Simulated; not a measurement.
**Si2N2H8 (SMILES N[SiH2][SiH2]N): revPBE/6-31G(d) (spherical functions)**

Aim: the vertical singlet–triplet gap of Si2N2H8 at revPBE/6-31G* (spherical functions), from 2 runs. 

The results are computed with an electronic-structure code.

41 further runs of the same task are left out: 41 set aside as unsound or not needed. Runs told in other sessions of the task aren't counted.

### Step 1. The molecule

Si2N2H8: 12 atoms, total charge 0, spin state singlet. As SMILES, `N[SiH2][SiH2]N`. The shape is that of a PBE0-D4/def2-TZVP optimisation. This is one conformer, not always the lowest.

Bond lengths: N1–Si2 1.729 Å, Si2–Si3 2.351 Å, Si3–N4 1.729 Å, N1–H5 1.009 Å, N1–H6 1.008 Å, Si2–H7 1.497 Å, Si2–H8 1.490 Å, Si3–H9 1.497 Å, Si3–H10 1.490 Å, N4–H11 1.009 Å, N4–H12 1.008 Å. Some angles: N1–Si2–Si3 104.4°, Si2–Si3–N4 104.4°, N1–Si2–H7 115.8°, N1–Si2–H8 107.8°, Si3–Si2–H7 110.7°, Si3–Si2–H8 112.5°, Si2–N1–H5 117.6°, Si2–N1–H6 120.2°, Si2–Si3–H9 110.7°, Si2–Si3–H10 112.5°.

### Step 2. A single-point energy at revPBE/6-31G(d) (spherical functions)

Input file run.yaml:

```yaml
crystal:
  periodic: [false, false, false]
  atoms:
    - {symbol: N, position_ang: [-1.097900, 1.361200, -0.600700]}
    - {symbol: Si, position_ang: [0.237500, 1.274800, 0.494900]}
    - {symbol: Si, position_ang: [0.906400, -0.977600, 0.422600]}
    - {symbol: N, position_ang: [-0.305600, -1.754400, -0.535700]}
    - {symbol: H, position_ang: [-1.011200, 0.880200, -1.483000]}
    - {symbol: H, position_ang: [-1.608700, 2.223300, -0.711100]}
    - {symbol: H, position_ang: [1.390800, 2.179400, 0.189700]}
    - {symbol: H, position_ang: [-0.252100, 1.681300, 1.841800]}
    - {symbol: H, position_ang: [1.090200, -1.519500, 1.806200]}
    - {symbol: H, position_ang: [2.216100, -1.161900, -0.262900]}
    - {symbol: H, position_ang: [-1.268400, -1.510600, -0.360100]}
    - {symbol: H, position_ang: [-0.219800, -2.731700, -0.767700]}
basis:
  gaussian:
    orbitals: 6-31G_st_-spherical.json
accuracy: high
hamiltonian:
  xc: {name: revPBE}
output:
  orbitals: {seedname: orbitals}
```

The basis set 6-31G* is read from a file made from the Basis Set Exchange's data (not shown).

On the command line:

```console
$ dft run run.yaml --threads 1 --pin off --max-ram 2610MiB --events-out events.jsonl --progress --plain --runs-dir runs
```

The log of the run:

```text
Warning: RAYON_NUM_THREADS=1 ignored (pool sized by the plan → 1); use --threads N
Functional definition: revPBE
  name "revPBE"
  parameter kappa = 1.245
  parameter beta = 0.06672455060314922
  exchange = pbe_x(kappa = kappa, mu = beta*pi^2/3)
  correlation = pbe_c(beta = beta)
1921 factors; integrals over basis functions are off by at most 3.9e-9 eV
mean field evaluation 1: about -18847.6343 eV, gradient 8.1e1 eV
mean field evaluation 2: about -18798.6735 eV, gradient 1.5e2 eV
mean field evaluation 4: about -18860.7672 eV, gradient 4.6e0 eV
mean field evaluation 8: about -18860.8430 eV, gradient 5.0e-2 eV
mean field evaluation 16: about -18860.8430 eV, gradient 3.1e-6 eV
mean field -18860.84300323 eV, -693.1231960300 hartree, gradient 4.2e-8 eV, S^2 0.000000; 0 other end points of the search recorded, 0 dependent functions left out
reference -18860.84300827 eV, -693.1231962153 hartree; 25, 25 occupied and 55, 55 virtual orbitals, 1921 factors
Total energy: -18860.84300827 eV, -693.1231962153 hartree
```

Wall time 4.2 s (1 thread of Intel Xeon 6975P-C (Granite Rapids), shared host); peak memory 0.23 GiB.

### Step 3. The triplet, same level

Input file job.yaml:

```yaml
crystal:
  periodic: [false, false, false]
  atoms:
    - {symbol: "N", position_ang: [-1.097900, 1.361200, -0.600700]}
    - {symbol: Si, position_ang: [0.237500, 1.274800, 0.494900]}
    - {symbol: Si, position_ang: [0.906400, -0.977600, 0.422600]}
    - {symbol: N, position_ang: [-0.305600, -1.754400, -0.535700]}
    - {symbol: H, position_ang: [-1.011200, 0.880200, -1.483000]}
    - {symbol: H, position_ang: [-1.608700, 2.223300, -0.711100]}
    - {symbol: H, position_ang: [1.390800, 2.179400, 0.189700]}
    - {symbol: H, position_ang: [-0.252100, 1.681300, 1.841800]}
    - {symbol: H, position_ang: [1.090200, -1.519500, 1.806200]}
    - {symbol: H, position_ang: [2.216100, -1.161900, -0.262900]}
    - {symbol: H, position_ang: [-1.268400, -1.510600, -0.360100]}
    - {symbol: H, position_ang: [-0.219800, -2.731700, -0.767700]}
basis:
  gaussian:
    orbitals: 6-31G_st_-spherical.json
magnetization:
  spin_polarized: true
  initial_magnetization: 2
hamiltonian:
  xc: {name: revPBE}
accuracy: high
output: {orbitals: {seedname: orbitals}}
```

The basis set 6-31G* is read from a file made from the Basis Set Exchange's data (not shown).

On the command line:

```console
$ dft run job.yaml --threads 1 --pin off --max-ram 2610MiB --events-out events.jsonl --progress --plain --runs-dir runs
```

The log of the run, shortened:

```text
Warning: RAYON_NUM_THREADS=1 ignored (pool sized by the plan → 1); use --threads N
[... 6 set-up lines as earlier in the session ...]
1921 factors; integrals over basis functions are off by at most 3.9e-9 eV
mean field evaluation 1: about -18841.7251 eV, gradient 5.8e1 eV
mean field evaluation 2: about -18767.8400 eV, gradient 1.2e2 eV
mean field evaluation 4: about -18852.8484 eV, gradient 2.0e1 eV
mean field evaluation 8: about -18855.9826 eV, gradient 1.3e0 eV
mean field evaluation 16: about -18855.9851 eV, gradient 2.7e-2 eV
mean field evaluation 32: about -18855.9851 eV, gradient 1.9e-8 eV
mean field evaluation 64: about -18855.2302 eV, gradient 6.4e0 eV
mean field -18855.98505609 eV, -692.9446697657 hartree, gradient 1.9e-8 eV, S^2 2.002402; 6 other end points of the search recorded, 0 dependent functions left out
reference -18855.98506188 eV, -692.9446699783 hartree; 26, 24 occupied and 54, 56 virtual orbitals, 1921 factors
Total energy: -18855.98506188 eV, -692.9446699783 hartree
```

Wall time 22 s (1 thread of Intel Xeon 6975P-C (Granite Rapids), shared host); peak memory 0.32 GiB.

### Step 4. Summary of results

At revPBE/6-31G* (spherical functions):

| quantity | value |
| --- | --- |
| singlet: total energy | -693.12320 Eh |
| singlet: HOMO energy | -5.47 eV |
| singlet: LUMO energy | -0.53 eV |
| singlet: HOMO–LUMO gap | 4.94 eV |
| triplet: total energy | -692.94467 Eh |
| triplet: HOMO energy (highest over α and β) | -1.13 eV |
| triplet: ⟨S²⟩ | 2.002 |
| vertical energy of the triplet above the singlet | 4.858 eV |

What this shows: At this shape the triplet lies 4.86 eV (469 kJ/mol) above the singlet.
